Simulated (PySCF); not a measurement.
# AgI (SMILES [Ag][I]): levels of theory compared

Wanted: a comparison of 6 runs (B2PLYP/def2-TZVPPD, BHLYP/def2-TZVPPD, M06-2X/def2-TZVPPD, PBE0/def2-TZVPPD, SVWN5/def2-TZVPPD, r2SCAN/def2-TZVPPD) of AgI. 

Program for the calculation: PySCF 2.14.0.

2 further runs of the same task are left out: 2 set aside as unsound or not needed.

### Step 1. The system as given

The species is AgI (2 atoms), meant as a singlet with charge 0. SMILES: `[Ag][I]`. Geometry: the measured bond length.

Bond lengths: Ag1–I2 2.545 Å.

### Step 2. A single-point energy at B2PLYP/def2-TZVPPD (core potential) (run 1)

File run.py:

```python
# AgI
from pyscf import gto, dft, mp

mol = gto.M(
    atom='Ag 0.000000 0.000000 0.000000; I 0.000000 0.000000 2.544621',
    ecp={'Ag': 'def2-svp', 'I': 'def2-svp'},
    spin=0,
    charge=0,
    basis='def2-tzvppd',
    max_memory=1860,
    verbose=4,
)

mf = dft.RKS(mol)
mf.xc = '0.53*HF + 0.47*B88, 0.73*LYP'
mf.grids.level = 5
mf.conv_tol = 1e-10
mf.kernel()
if not mf.converged:
    mf = mf.newton().run(mf.mo_coeff, mf.mo_occ)

pt = mp.MP2(mf, frozen=4).run()
energy = mf.e_tot + 0.27 * pt.e_corr
print('PT2 part  %.8f' % (0.27 * pt.e_corr))
print(f'total energy: {energy:.8f} hartree')
```

Launch:

```console
$ OMP_NUM_THREADS=1 python run.py
```

Log:

```text
PySCF version 2.14.0

[INPUT] num. atoms = 2
[INPUT] num. electrons = 44
[INPUT] charge = 0
[INPUT] spin (= nelec alpha-beta = 2S) = 0
[INPUT] symmetry False subgroup None
[INPUT] Mole.unit = angstrom
[INPUT] Symbol           X                Y                Z      unit          X                Y                Z       unit  Magmom
[INPUT]  1 Ag     0.000000000000   0.000000000000   0.000000000000 AA    0.000000000000   0.000000000000   0.000000000000 Bohr   0.0
[INPUT]  2 I      0.000000000000   0.000000000000   2.544621000000 AA    0.000000000000   0.000000000000   4.808636780817 Bohr   0.0

nuclear repulsion = 98.7805945117171
number of shells = 35
number of NR pGTOs = 185
number of NR cGTOs = 115
basis = def2-tzvppd
ecp = {'Ag': 'def2-svp', 'I': 'def2-svp'}

[... 61 lines left out ...]
converged SCF energy = -444.13471267523
[... 1 line left out ...]
******** <class 'pyscf.mp.mp2.RMP2'> ********
nocc = 18, nmo = 111
frozen orbitals 4
E(RMP2) = -445.469359225051  E_corr = -1.33464654982143
E(SCS-RMP2) = -445.331160946268  E_corr = -1.19644827103813
E_corr(same-spin) = -0.467454910093375
E_corr(oppo-spin) = -0.867191639728058
PT2 part  -0.36035457
total energy: -444.49506724 hartree
```

Run time: 23 s. Hardware: 1 thread of Intel Xeon at 2.70GHz, shared host; peak memory 0.59 GiB.

### Step 3. The energy at BHLYP/def2-TZVPPD (core potential) (run 2)

File run.py:

```python
from pyscf import gto, dft

mol = gto.M(
    atom='Ag 0.000000 0.000000 0.000000; I 0.000000 0.000000 2.544621',
    max_memory=1860,
    ecp={'Ag': 'def2-svp', 'I': 'def2-svp'},
    verbose=3,
    basis='def2-tzvppd',
)

myscf = dft.RKS(mol)
myscf.xc = 'bhandhlyp'
myscf.conv_tol = 1e-10
myscf.grids.level = 5
myscf.kernel()
if not myscf.converged:
    myscf = myscf.newton().run(myscf.mo_coeff, myscf.mo_occ)

energy = myscf.e_tot
print(f'total energy: {energy:.8f} hartree')
```

Launch:

```console
$ OMP_NUM_THREADS=1 python run.py
```

Log:

```text
converged SCF energy = -444.604251849346
total energy: -444.60425185 hartree
```

Run time: 21 s. Hardware: 1 thread of Intel Xeon at 2.70GHz, shared host; peak memory 0.59 GiB.

Runs 3 to 5 aren't shown in full; the table further down has their settings and results.

### Step 4. The energy at r2SCAN/def2-TZVPPD (core potential) (run 6)

File run.py:

```python
from pyscf import gto, dft

mol = gto.M(
    atom='''
Ag     0.000000     0.000000     0.000000
I      0.000000     0.000000     4.808637
''',
    ecp={'Ag': 'def2-svp', 'I': 'def2-svp'},
    spin=0,
    unit='bohr',
    basis='def2-tzvppd',
    verbose=3,
    charge=0,
    max_memory=1860,
)

mf = dft.RKS(mol)
mf.xc = 'r2scan'
mf.grids.level = 5
mf.conv_tol = 1e-10
mf.kernel()
if not mf.converged:
    mf = mf.newton().run(mf.mo_coeff, mf.mo_occ)

e_tot = mf.e_tot
print('E(%s) = %.9f' % ('R2SCAN', e_tot))
```

Launch:

```console
$ OMP_NUM_THREADS=1 python run.py
```

Log:

```text
converged SCF energy = -444.910093192477
E(R2SCAN) = -444.910093192
```

It took 28 s on 1 thread of Intel Xeon at 2.70GHz, shared host; peak memory 0.66 GiB.

### Step 5. The series

| run | level | frozen core orbitals | energy (Eh) | dipole moment (D) | HOMO energy (eV) | LUMO energy (eV) | wall time |
| --- | --- | --- | --- | --- | --- | --- | --- |
| 1 | B2PLYP/def2-TZVPPD (core potential) | 4 | -444.495067 | 5.58 | -7.59 | -2.15 | 23 s |
| 2 | BHLYP/def2-TZVPPD (core potential) | – | -444.604252 | 5.49 | -7.67 | -2.41 | 21 s |
| 3 | M06-2X/def2-TZVPPD (core potential) | – | -444.598646 | 5.54 | -7.86 | -2.43 | 41 s |
| 4 | PBE0/def2-TZVPPD (core potential) | – | -444.755137 | 4.98 | -6.83 | -3.08 | 23 s |
| 5 | SVWN5/def2-TZVPPD (core potential) | – | -444.085643 | 3.92 | -6.09 | -4.18 | 12 s |
| 6 | r2SCAN/def2-TZVPPD (core potential) | – | -444.910093 | 4.66 | -6.04 | -3.66 | 28 s |

### Step 6. What came out

| quantity | value |
| --- | --- |
| run 6: total energy | -444.91009 Eh |
| run 6: dipole moment | 4.66 D |
| run 6: HOMO energy | -6.04 eV |
| run 6: LUMO energy | -3.66 eV |
| run 6: HOMO–LUMO gap | 2.39 eV |

The dipole moment (its size) runs from 3.92 D (SVWN5/def2-TZVPPD) to 5.58 D (B2PLYP/def2-TZVPPD). A double hybrid's value is that of its SCF part. The HOMO–LUMO gap runs from 1.91 eV (SVWN5/def2-TZVPPD) to 5.44 eV (B2PLYP/def2-TZVPPD). Totals of different functionals can't be ranked against each other. All runs together took 2.5 min, the longest 41 s.
